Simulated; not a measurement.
# RbGeN: a trial structure relaxed, part 2 of 3

Aim: relax a trial structure of RbGeN and see where it ends.

DFT PBE, scalar-relativistic, plane waves, PAW.

### Step 3. Rough relaxation on the coarse mesh

The input, input.yaml:

```yaml
crystal:
  lattice:
    - [-2.13276538, 2.13276538, 7.61520028]
    - [2.13276538, -2.13276538, 7.61520028]
    - [2.13276538, 2.13276538, -7.61520028]
  atoms:
    - { symbol: Rb, position: [0.0808, 0.0808, 0.0] }
    - { symbol: Rb, position: [0.8308, 0.3308, 0.5] }
    - { symbol: Ge, position: [0.5, 0.5, 0.0] }
    - { symbol: Ge, position: [0.25, 0.75, 0.5] }
    - { symbol: "N", position: [0.66511001, 0.66511001, 0.0] }
    - { symbol: "N", position: [0.41511001, 0.91511001, 0.5] }
basis:
  ecutwfc: 420
kpoints:
  mp_grid: { grid: [6, 6, 6] }
hamiltonian:
  xc: pbe
scf:
  occupations: { method: gaussian, width: 0.1 }
  lower_state_search: "off"
output:
  forces: true
  stress: true
  eigenvalues: true
relax:
  adjacent_minimum: "off"
  f_tol: 0.04
  max_steps: 70
  cell: { stress_tol: 0.4 }
```

Command:

```sh
dft run input.yaml --threads 1 --pin off --max-ram 2560MiB --backend cpu --events-out ev --progress --plain --runs-dir out
```

Standard output:

```text
Warning: RAYON_NUM_THREADS=1 ignored (pool sized by the plan → 1); use --threads N
basis.fft_grid_basis auto: the FFT boxes are laid along the combinations [[1, 0, 1], [0, 1, 1], [0, 0, 1]] of the cell's own vectors, 4.266, 4.266 and 8.191 Å long. The dense box has 30×30×60 points. Along the cell's own vectors, as sized, it would have 60×60×60, 4.00 times as many. Of the 8 symmetry operations that the crystal satisfies within crystal.symmetry.tolerance (time reversal apart; of a slab, those that keep its plane) the dense box along the cell's own vectors carries 8, and the one as laid loses 7 of those. basis.fft_grid_basis: typed keeps the cell's own vectors: state it where this run's energies or levels are differenced outside the engine with another run's, or held beside a run that keeps those vectors.
Engine: dft, aarch64-unknown-linux-gnu
Pseudopotentials: kind: paw
Pseudopotential: Rb, paw, valence charge 9, recommended cutoff 420 eV (normal), Rb.paw
Pseudopotential: Ge, paw, valence charge 14, recommended cutoff 420 eV (normal), Ge.paw
Pseudopotential: N, paw, valence charge 5, recommended cutoff 420 eV (normal), N.paw
Functional definition: PBE
  parameter kappa = 0.804
  parameter beta = 0.06672455060314922
  exchange = pbe_x(kappa = kappa, mu = beta*pi^2/3)
  correlation = pbe_c(beta = beta)
Crystal: 6 atoms, lattice volume = 138.557 Å³
Basis set: ecut = 420 eV, 2673 PW (Γ), FFT grids on a1+a3, a2+a3, a3, exchange–correlation on 60×60×120 points (8 copies of the dense FFT grid, shifted against one another)
Bands: 34, of which v1, the nominal top of the filled ones, is band 28 counted from 1 (27 counted from 0)
Symmetry: 8 space group operations
Space group: I41md (ITA 109), of the structure as read, at distance tolerance 5.2e-5 Å
k-points: 30 of 216 (time reversal used)
Non-local potential: Rb, projectors of the file, l = 0: 3, l = 1: 2, l = 2: 2
Non-local potential: Ge, projectors of the file, l = 0: 2, l = 1: 2, l = 2: 3, l = 3: 1
Non-local potential: N, projectors of the file, l = 0: 2, l = 1: 2, l = 2: 1
PAW form: soft (Blöchl's): semilocal exchange-correlation on the pseudo side does not see the compensation charge
PAW one-centre angular grid: Rb, 110 points (default); XC on 64 Gauss nodes
PAW one-centre angular grid: Ge, 590 points (default); XC on 64 Gauss nodes
PAW one-centre angular grid: N, 110 points (default); XC on 64 Gauss nodes
Initial density: superposition of atomic densities (neutral atoms: chi_scale 0, normalization atom), corrected by the library's trained network
Initial wavefunctions: pseudopotential atomic-orbital guess
Functional: x = pbe(κ = 0.804, μ = 0.2195149727645171), c = pbe(β = 0.06672455060314922)
SCF iter   1: F=—  HF=-15887.287211 eV  |F-HF|=—  |Δ(HF+E_count)|=         —  Δρ=7.81e-3  dr2=1.44e-1  ethr=1.77e-3  ⟨swp⟩=6.5  Hψ=4152  notcnv=0
preconditioner: auto → LDOS  [metal: Δε(μ)=0.037 eV  Ē_g=9.368 eV  σ=0.100 eV  W_gap=0.20  n_scr=32 (ndim 8)  ℏωp=17.8 eV  f_vac=0.012  D(μ)=4.38/eV (n_scr^D=32)  β→1.0]
SCF iter   2: F=—  HF=-15887.269019 eV  |F-HF|=—  |Δ(HF+E_count)|=   1.82e-2  Δρ=1.32e-3  dr2=3.43e-3  ethr=2.57e-4  ⟨swp⟩=1.1  Hψ=1266  notcnv=0
SCF iter   3: F=—  HF=-15887.269811 eV  |F-HF|=—  |Δ(HF+E_count)|=   7.92e-4  Δρ=9.02e-4  dr2=7.69e-4  ethr=6.12e-6  ⟨swp⟩=2.0  Hψ=1770  notcnv=0
SCF iter   4: F=—  HF=-15887.268962 eV  |F-HF|=—  |Δ(HF+E_count)|=   8.49e-4  Δρ=2.06e-4  dr2=1.03e-4  ethr=1.37e-6  ⟨swp⟩=2.0  Hψ=1768  notcnv=0
SCF iter   5: F=—  HF=-15887.268957 eV  |F-HF|=—  |Δ(HF+E_count)|=   4.43e-6  Δρ=5.18e-5  dr2=4.65e-6  ethr=1.84e-7  ⟨swp⟩=2.0  Hψ=1755  notcnv=0
SCF iter   6: F=—  HF=-15887.268946 eV  |F-HF|=—  |Δ(HF+E_count)|=   1.18e-5  Δρ=1.54e-5  dr2=3.02e-7  ethr=8.30e-9  ⟨swp⟩=3.0  Hψ=1882  notcnv=0
SCF iter   7: F=-15887.268946 eV  HF=-15887.268946 eV  |F-HF|=1.06e-8  |Δ(HF+E_count)|=   3.19e-7  Δρ=4.06e-6  dr2=1.87e-8  ethr=1.79e-10  ⟨swp⟩=9.2  Hψ=4851  notcnv=0
SCF 1 converged in 7 iterations: F = -15887.268946 eV  dr2 = 1.87e-8
relax step   1: F+E_penalty+E_count = -15887.26894596 eV  Δ(F+E_penalty+E_count) = +0.000e0 eV  max|allowed force component| = 3.085e-1 eV/Å  Δτ_max = 0.0000 Å  P = -4.151 GPa  Ω = 138.557 Å³  (7 SCF iters, dr2 threshold 1.00e-7 eV, accepted)
Crystal: 6 atoms, lattice volume = 131.319 Å³
Basis set: ecut = 420 eV, 2537 PW (Γ), FFT grids on a1+a3, a2+a3, a3, exchange–correlation on 60×60×120 points (8 copies of the dense FFT grid, shifted against one another)
Initial density: handed on by an earlier stage of this run
Initial wavefunctions: those handed on with the density
iter 1 solved again at ethr=4.93e-5 eV; its pass at ethr=3.10e-3 eV (dr2=2.76e-2 eV) is discarded
SCF iter   1: F=—  HF=-15887.664864 eV  |F-HF|=—  |Δ(HF+E_count)|=         —  Δρ=4.62e-3  dr2=2.86e-2  ethr=4.93e-5  ⟨swp⟩=2.0  Hψ=5583  notcnv=0
preconditioner: auto → Kerker (q_TF=auto, 2.367 Å⁻¹)  [metal: Δε(μ)=0.022 eV  Ē_g=9.627 eV  σ=0.100 eV  W_gap=0.12  n_scr=32 (ndim 8)  ℏωp=18.3 eV  f_vac=0.005  D(μ)=4.09/eV (n_scr^D=32)]
SCF iter   2: F=—  HF=-15887.660991 eV  |F-HF|=—  |Δ(HF+E_count)|=   3.87e-3  Δρ=2.40e-3  dr2=8.93e-3  ethr=4.93e-5  ⟨swp⟩=1.0  Hψ=1020  notcnv=0
SCF iter   3: F=—  HF=-15887.659184 eV  |F-HF|=—  |Δ(HF+E_count)|=   1.81e-3  Δρ=4.11e-4  dr2=4.19e-4  ethr=1.59e-5  ⟨swp⟩=2.4  Hψ=1345  notcnv=0
SCF iter   4: F=—  HF=-15887.659167 eV  |F-HF|=—  |Δ(HF+E_count)|=   1.68e-5  Δρ=1.32e-4  dr2=3.09e-5  ethr=7.48e-7  ⟨swp⟩=3.0  Hψ=1908  notcnv=0
SCF iter   5: F=—  HF=-15887.659173 eV  |F-HF|=—  |Δ(HF+E_count)|=   5.85e-6  Δρ=7.70e-5  dr2=8.99e-6  ethr=5.52e-8  ⟨swp⟩=2.0  Hψ=1790  notcnv=0
SCF iter   6: F=—  HF=-15887.659172 eV  |F-HF|=—  |Δ(HF+E_count)|=   1.02e-6  Δρ=2.79e-5  dr2=1.31e-6  ethr=1.61e-8  ⟨swp⟩=2.0  Hψ=1798  notcnv=0
SCF iter   7: F=-15887.659174 eV  HF=-15887.659174 eV  |F-HF|=8.39e-8  |Δ(HF+E_count)|=   1.32e-6  Δρ=6.88e-6  dr2=9.39e-8  ethr=1.07e-9  ⟨swp⟩=6.9  Hψ=4744  notcnv=0
SCF 2 converged in 7 iterations: F = -15887.659174 eV  dr2 = 9.39e-8
relax step   2: F+E_penalty+E_count = -15887.65917374 eV  Δ(F+E_penalty+E_count) = -3.902e-1 eV  max|allowed force component| = 3.456e-1 eV/Å  Δτ_max = 0.0362 Å  P = -2.521 GPa  Ω = 131.319 Å³  energy of the carried Pulay correction = +6.357e-3 eV  (7 SCF iters, dr2 threshold 6.00e-7 eV, accepted)
Crystal: 6 atoms, lattice volume = 125.765 Å³
Basis set: ecut = 420 eV, 2447 PW (Γ), FFT grids on a1+a3, a2+a3, a3, exchange–correlation on 60×60×120 points (8 copies of the dense FFT grid, shifted against one another)
iter 1 solved again at ethr=1.12e-4 eV; its pass at ethr=3.10e-3 eV (dr2=6.24e-2 eV) is discarded
SCF iter   1: F=—  HF=-15888.161073 eV  |F-HF|=—  |Δ(HF+E_count)|=         —  Δρ=7.56e-3  dr2=6.25e-2  ethr=1.12e-4  ⟨swp⟩=1.3  Hψ=5633  notcnv=0
preconditioner: auto → Resta (q_TF=auto, 2.384 Å⁻¹)  ε∞=4.6  [insulator: Δε(μ)=0.123 eV  Ē_g=9.904 eV  σ=0.100 eV  W_gap=0.61  n_scr=32 (ndim 8)  ℏωp=18.7 eV  f_vac=0.004  D(μ)=1.07/eV (n_scr^D=2)  ε∞_Penn≈4.6]
SCF iter   2: F=—  HF=-15888.150169 eV  |F-HF|=—  |Δ(HF+E_count)|=   1.09e-2  Δρ=3.50e-3  dr2=1.31e-2  ethr=1.12e-4  ⟨swp⟩=1.0  Hψ=1020  notcnv=0
SCF iter   3: F=—  HF=-15888.147565 eV  |F-HF|=—  |Δ(HF+E_count)|=   2.60e-3  Δρ=4.31e-4  dr2=2.45e-4  ethr=2.35e-5  ⟨swp⟩=2.6  Hψ=1471  notcnv=0
SCF iter   4: F=—  HF=-15888.147603 eV  |F-HF|=—  |Δ(HF+E_count)|=   3.79e-5  Δρ=7.16e-5  dr2=6.71e-6  ethr=4.38e-7  ⟨swp⟩=2.1  Hψ=1300  notcnv=0
SCF iter   5: F=—  HF=-15888.147608 eV  |F-HF|=—  |Δ(HF+E_count)|=   5.04e-6  Δρ=2.24e-5  dr2=6.72e-7  ethr=1.20e-8  ⟨swp⟩=2.0  Hψ=1801  notcnv=0
SCF iter   6: F=-15888.147608 eV  HF=-15888.147608 eV  |F-HF|=2.08e-7  |Δ(HF+E_count)|=   1.44e-7  Δρ=1.18e-5  dr2=1.66e-7  ethr=1.07e-9  ⟨swp⟩=6.3  Hψ=4580  notcnv=0
SCF 3 converged in 6 iterations: F = -15888.147608 eV  dr2 = 1.66e-7
relax step   3: F+E_penalty+E_count = -15888.14760787 eV  Δ(F+E_penalty+E_count) = -4.884e-1 eV  max|allowed force component| = 1.363e0 eV/Å  Δτ_max = 0.0358 Å  P = -0.940 GPa  Ω = 125.765 Å³  energy of the carried Pulay correction = +1.147e-2 eV  (6 SCF iters, dr2 threshold 6.00e-7 eV, accepted)
[... from here on, the SCF cycles and remarks between the steps are left out ...]
relax step   4: F+E_penalty+E_count = -15889.07421818 eV  Δ(F+E_penalty+E_count) = -9.266e-1 eV  max|allowed force component| = 2.053e0 eV/Å  Δτ_max = 0.0811 Å  P = +1.879 GPa  Ω = 121.492 Å³  energy of the carried Pulay correction = +1.556e-2 eV  (7 SCF iters, dr2 threshold 6.00e-7 eV, accepted)
relax step   5: F+E_penalty+E_count = -15889.63405725 eV  Δ(F+E_penalty+E_count) = -5.598e-1 eV  max|allowed force component| = 9.698e-1 eV/Å  Δτ_max = 0.0966 Å  P = +9.457 GPa  Ω = 118.757 Å³  energy of the carried Pulay correction = +1.824e-2 eV  (7 SCF iters, dr2 threshold 6.00e-7 eV, accepted)
relax step   6: F+E_penalty+E_count = -15890.28555220 eV  Δ(F+E_penalty+E_count) = -6.515e-1 eV  max|allowed force component| = 4.307e-1 eV/Å  Δτ_max = 0.1063 Å  P = +3.362 GPa  Ω = 137.175 Å³  energy of the carried Pulay correction = +1.188e-3 eV  (7 SCF iters, dr2 threshold 6.00e-7 eV, accepted)
relax step   7: F+E_penalty+E_count = -15890.44988663 eV  Δ(F+E_penalty+E_count) = -1.643e-1 eV  max|allowed force component| = 3.414e-1 eV/Å  Δτ_max = 0.0826 Å  P = +0.406 GPa  Ω = 147.340 Å³  energy of the carried Pulay correction = -7.282e-3 eV  (7 SCF iters, dr2 threshold 6.00e-7 eV, accepted)
relax step   8: F+E_penalty+E_count = -15890.47439329 eV  Δ(F+E_penalty+E_count) = -2.451e-2 eV  max|allowed force component| = 2.378e-1 eV/Å  Δτ_max = 0.0507 Å  P = +0.284 GPa  Ω = 148.645 Å³  energy of the carried Pulay correction = -8.326e-3 eV  (6 SCF iters, dr2 threshold 6.00e-7 eV, accepted)
relax step   9: F+E_penalty+E_count = -15890.49711684 eV  Δ(F+E_penalty+E_count) = -2.272e-2 eV  max|allowed force component| = 7.601e-3 eV/Å  Δτ_max = 0.1158 Å  P = +0.098 GPa  Ω = 151.554 Å³  energy of the carried Pulay correction = -1.062e-2 eV  (7 SCF iters, dr2 threshold 6.00e-7 eV, accepted)
relax step  10: F+E_penalty+E_count = -15890.60556548 eV  Δ(F+E_penalty+E_count) = -1.084e-1 eV  max|allowed force component| = 9.006e-3 eV/Å  Δτ_max = 0.0000 Å  P = +0.925 GPa  Ω = 151.554 Å³  stress off target by 1.29e0 GPa  SCF on the basis re-selected at this cell (its energy is not comparable with the rows above)  (9 SCF iters)
relax step  11: F+E_penalty+E_count = -15890.63508798 eV  Δ(F+E_penalty+E_count) = -2.952e-2 eV  max|allowed force component| = 1.673e-1 eV/Å  Δτ_max = 0.0367 Å  P = +0.532 GPa  Ω = 158.133 Å³  energy of the carried Pulay correction = -6.121e-3 eV  (7 SCF iters, dr2 threshold 6.00e-7 eV, accepted)
relax step  12: F+E_penalty+E_count = -15890.64167842 eV  Δ(F+E_penalty+E_count) = -6.590e-3 eV  max|allowed force component| = 4.946e-3 eV/Å  Δτ_max = 0.0782 Å  P = +0.081 GPa  Ω = 162.398 Å³  energy of the carried Pulay correction = -1.129e-2 eV  (7 SCF iters, dr2 threshold 6.00e-7 eV, accepted)
iter 1 solved again at ethr=9.04e-7 eV; its pass at ethr=3.10e-3 eV (dr2=5.06e-4 eV) is discarded
SCF iter   1: F=—  HF=-15890.602349 eV  |F-HF|=—  |Δ(HF+E_count)|=         —  Δρ=1.12e-3  dr2=3.61e-4  ethr=9.04e-7  ⟨swp⟩=3.0  Hψ=6810  notcnv=0
preconditioner: auto → Resta (q_TF=auto, 2.285 Å⁻¹)  ε∞=3.6  [insulator: Δε(μ)=1.462 eV  Ē_g=10.310 eV  σ=0.100 eV  W_gap=1.00  n_scr=32 (ndim 8)  ℏωp=16.5 eV  f_vac=0.050  D(μ)=0.00/eV (n_scr^D=0)  ε∞_Penn≈3.6]
SCF iter   2: F=—  HF=-15890.641013 eV  |F-HF|=—  |Δ(HF+E_count)|=   3.87e-2  Δρ=7.05e-4  dr2=5.04e-4  ethr=6.44e-7  ⟨swp⟩=2.0  Hψ=1500  notcnv=0
SCF iter   3: F=—  HF=-15890.643076 eV  |F-HF|=—  |Δ(HF+E_count)|=   2.06e-3  Δρ=5.00e-4  dr2=2.69e-5  ethr=6.44e-7  ⟨swp⟩=2.0  Hψ=1195  notcnv=0
SCF iter   4: F=—  HF=-15890.654150 eV  |F-HF|=—  |Δ(HF+E_count)|=   1.11e-2  Δρ=8.11e-5  dr2=1.11e-6  ethr=4.80e-8  ⟨swp⟩=2.0  Hψ=1500  notcnv=0
SCF iter   5: F=—  HF=-15890.654438 eV  |F-HF|=—  |Δ(HF+E_count)|=   2.88e-4  Δρ=1.37e-5  dr2=3.18e-7  ethr=1.98e-9  ⟨swp⟩=2.0  Hψ=1800  notcnv=0
SCF iter   6: F=—  HF=-15890.654441 eV  |F-HF|=—  |Δ(HF+E_count)|=   2.55e-6  Δρ=7.15e-6  dr2=1.70e-7  ethr=5.68e-10  ⟨swp⟩=2.0  Hψ=1798  notcnv=0
SCF iter   7: F=—  HF=-15890.654441 eV  |F-HF|=—  |Δ(HF+E_count)|=   1.74e-7  Δρ=1.85e-6  dr2=1.15e-8  ethr=3.03e-10  ⟨swp⟩=2.0  Hψ=1331  notcnv=0
SCF iter   8: F=-15890.654441 eV  HF=-15890.654441 eV  |F-HF|=4.00e-11  |Δ(HF+E_count)|=   3.88e-9  Δρ=1.34e-7  dr2=1.89e-11  ethr=6.86e-12  ⟨swp⟩=5.6  Hψ=4131  notcnv=0
SCF 13 converged in 8 iterations: F = -15890.654441 eV  dr2 = 1.89e-11
relax step  13: F+E_penalty+E_count = -15890.65444106 eV  Δ(F+E_penalty+E_count) = -1.276e-2 eV  max|allowed force component| = 5.872e-3 eV/Å  Δτ_max = 0.0000 Å  P = +0.093 GPa  Ω = 162.398 Å³  stress off target by 1.38e-1 GPa  SCF on the basis re-selected at this cell (its energy is not comparable with the rows above)  (8 SCF iters)
basis re-selected at this cell: Δ(F+E_penalty+E_count) = -1.276e-2 eV, ΔP = +0.013 GPa vs the last step (what re-selecting the basis moved, of the pressure what is left beyond the Pulay correction that the steps carried, after the strain that the cell walked since its last selection, with what the two solves' SCF thresholds leave and, on support functions, any second-order correction that the steps lacked; it is no measure of the basis error at this ecutwfc). This SCF's stress stands 1.38e-1 GPa from its target on what of the cell is left free (relax.cell.stress_tol is 4.00e-1 GPa) and its largest allowed force component is 5.87e-3 eV/Å (relax.f_tol is 4.00e-2 eV/Å): within both
SCF converged after 8 iterations
Free energy (F): -15890.654441 eV
Harris-Foulkes:  -15890.654441 eV  (|F-HF|=4.00e-11)
Internal energy: -15890.654441 eV  (E = F + TS)
E sigma→0 (E₀):  -15890.654441 eV
Fermi energy:    5.254535 eV
--- Per-component energies (eV) ---
  E_band       = -541.906536
  E_kinetic    = 855.489575
  E_local      = -7218.711828  (includes V_loc(G=0)·N_el)
  E_nonlocal   = 1272.287133
  E_hartree    = 2912.591375
  E_xc         = -529.121346
  E_vxc        = -550.651727  (∫ρ·V_xc dr)
  E_paw        = -9522.855105  (= ΣΔE_a)
  E_vpaw       = -725.503163  (= ΣTr[D̂ρ^β])
  E_aug_tail   = 0.000797  (compensation charges beyond the density's cutoff)
  E_ewald      = -3660.335043
  E_smearing   = -0.000000  (= −TS)
  E_closure    = 0.000000  (closes the sum)
  Σ components = -15890.654441   (vs F -15890.654441, Δ=0.00e0)
--- Forces (eV/Å), atoms counted from 1 ---
  atom   1  Rb     0.00000000     0.00000000    -0.00054859
  atom   2  Rb    -0.00000000    -0.00000000    -0.00054859
  atom   3  Ge     0.00000000     0.00000000     0.00587289
  atom   4  Ge    -0.00000000     0.00000000     0.00587289
  atom   5  N      0.00000000    -0.00000000    -0.00532306
  atom   6  N      0.00000000    -0.00000000    -0.00532306
  max |Σ_I F_I| component: 2.46e-6 eV/Å
--- Stress (GPa, compression-positive) ---
        0.137922       0.000000      -0.000000
        0.000000       0.137922       0.000000
       -0.000000       0.000000       0.004095
  P = ⅓ Tr σ = 0.0933 GPa (0.933 kbar)
--- Band table (eV; the first three rows and the last of 30) ---
  k-point 0: bands = ["-22.2295", "-22.1846", "-18.8991", "-18.8958", "-18.8954", "-18.8946", "-18.8539", "-18.8505", "-18.7441", "-18.7441", "-18.7194", "-18.7194", "-8.7585", "-8.3566", "-6.5263", "-6.3856", "-6.3856", "-6.2473", "-6.2473", "-6.1570", "-1.9055", "-0.2341", "2.5568", "2.6566", "2.6566", "3.3520", "3.3520", "4.2533", "7.2649", "7.2649", "7.7696", "8.2479", "8.6574", "8.6574"]
  k-point 1: bands = ["-22.2255", "-22.1867", "-18.8988", "-18.8959", "-18.8953", "-18.8947", "-18.8537", "-18.8508", "-18.7441", "-18.7441", "-18.7194", "-18.7194", "-8.7569", "-8.3710", "-6.5557", "-6.4258", "-6.3706", "-6.2517", "-6.2003", "-6.1604", "-1.7790", "-0.3826", "2.3372", "2.3679", "2.8211", "3.3469", "3.5061", "4.4464", "6.5389", "6.8198", "8.1983", "8.4035", "8.6966", "9.1272"]
  k-point 2: bands = ["-22.2155", "-22.1933", "-18.8980", "-18.8962", "-18.8951", "-18.8947", "-18.8531", "-18.8514", "-18.7440", "-18.7440", "-18.7195", "-18.7195", "-8.6972", "-8.4296", "-6.5594", "-6.4963", "-6.3913", "-6.2277", "-6.2257", "-6.1497", "-1.5466", "-0.7846", "2.1919", "2.1985", "3.0322", "3.3320", "3.8712", "4.5261", "6.1765", "6.6751", "7.7752", "8.2880", "9.3949", "9.7189"]
  k-point 29: bands = ["-22.2071", "-22.2071", "-18.8976", "-18.8976", "-18.8950", "-18.8950", "-18.8521", "-18.8521", "-18.7442", "-18.7442", "-18.7192", "-18.7192", "-8.5801", "-8.5801", "-6.4232", "-6.4232", "-6.3198", "-6.3198", "-6.2084", "-6.2084", "-1.2031", "-1.2031", "2.5236", "2.5236", "3.5275", "3.5275", "3.6976", "3.6976", "6.5297", "6.5297", "7.8971", "7.8971", "9.0415", "9.0415"]
--- Relaxed structure (11 steps of the walk, 11 accepted, 2 SCFs on fresh bases) ---
  F+E_penalty+E_count = -15890.65444106 eV   max|allowed force component| = 5.872e-3 eV/Å   (the final SCF, on the basis selected at the relaxed cell)
  cell:  # Å, volume = 162.3978 Å³
    - [-2.5216782750582465, 2.5216782750582465, 6.3847033188908435]
    - [2.5216782750582465, -2.5216782750582465, 6.3847033188908435]
    - [2.5216782750582465, 2.5216782750582465, -6.3847033188908435]
  atoms:
    - { symbol: Rb, position: [0.051509534788840704, 0.051509534788840704, 7.377204745301124e-33] }
    - { symbol: Rb, position: [0.8015095347888407, 0.3015095347888407, 0.5] }
    - { symbol: Ge, position: [0.5293753997080416, 0.5293753997080416, 4.315108219146004e-33] }
    - { symbol: Ge, position: [0.2793753997080416, 0.7793753997080414, 0.4999999999999999] }
    - { symbol: N, position: [0.665025075503118, 0.665025075503118, -1.6930443788709918e-32] }
    - { symbol: N, position: [0.41502507550311785, 0.915025075503118, 0.5000000000000001] }
```

Wall time 3.8 min (1 thread of Arm Neoverse V1, shared host); peak memory 0.44 GiB.

Relaxation path:

| step | E - E(step 1) (eV/cell) | largest force component (eV/Å) | pressure (GPa) | volume (Å³) |
| --- | --- | --- | --- | --- |
| 1 | 0.0000 | 0.3085 | -4.15 | 138.56 |
| 2 | -0.3902 | 0.3456 | -2.52 | 131.32 |
| 3 | -0.8787 | 1.3627 | -0.94 | 125.76 |
| 4 | -1.8053 | 2.0529 | 1.88 | 121.49 |
| 5 | -2.3651 | 0.9698 | 9.46 | 118.76 |
| 6 | -3.0166 | 0.4307 | 3.36 | 137.18 |
| 7 | -3.1809 | 0.3414 | 0.41 | 147.34 |
| 8 | -3.2054 | 0.2378 | 0.28 | 148.64 |
| 9 | -3.2282 | 0.0076 | 0.10 | 151.55 |
| 10 | -3.3366 | 0.0090 | 0.92 | 151.55 |
| 11 | -3.3661 | 0.1673 | 0.53 | 158.13 |
| 12 | -3.3727 | 0.0049 | 0.08 | 162.40 |
| 13 | -3.3855 | 0.0059 | 0.09 | 162.40 |

Step 1 is the start. Steps 10, 13 each repeat the geometry before them on a plane-wave basis chosen anew, so the energy can jump there without any move.

Lengths and angles in the start's conventional setting:

|  | before | after | change |
| --- | --- | --- | --- |
| a (Å) | 4.266 | 5.043 | +18.2 % |
| b (Å) | 4.266 | 5.043 | +18.2 % |
| c (Å) | 15.230 | 12.769 | -16.2 % |
| volume (Å³/atom) | 23.09 | 27.07 | +17.2 % |
| shortest distance (Å) | 2.494 | 1.732 | -30.5 % |
| space group (0.01 Å) | I4_1md | I4_1md | same |

The run keeps the 8 symmetry operations of the start, so it could not have lowered the symmetry.

(Part 2 of 3 ends here.)
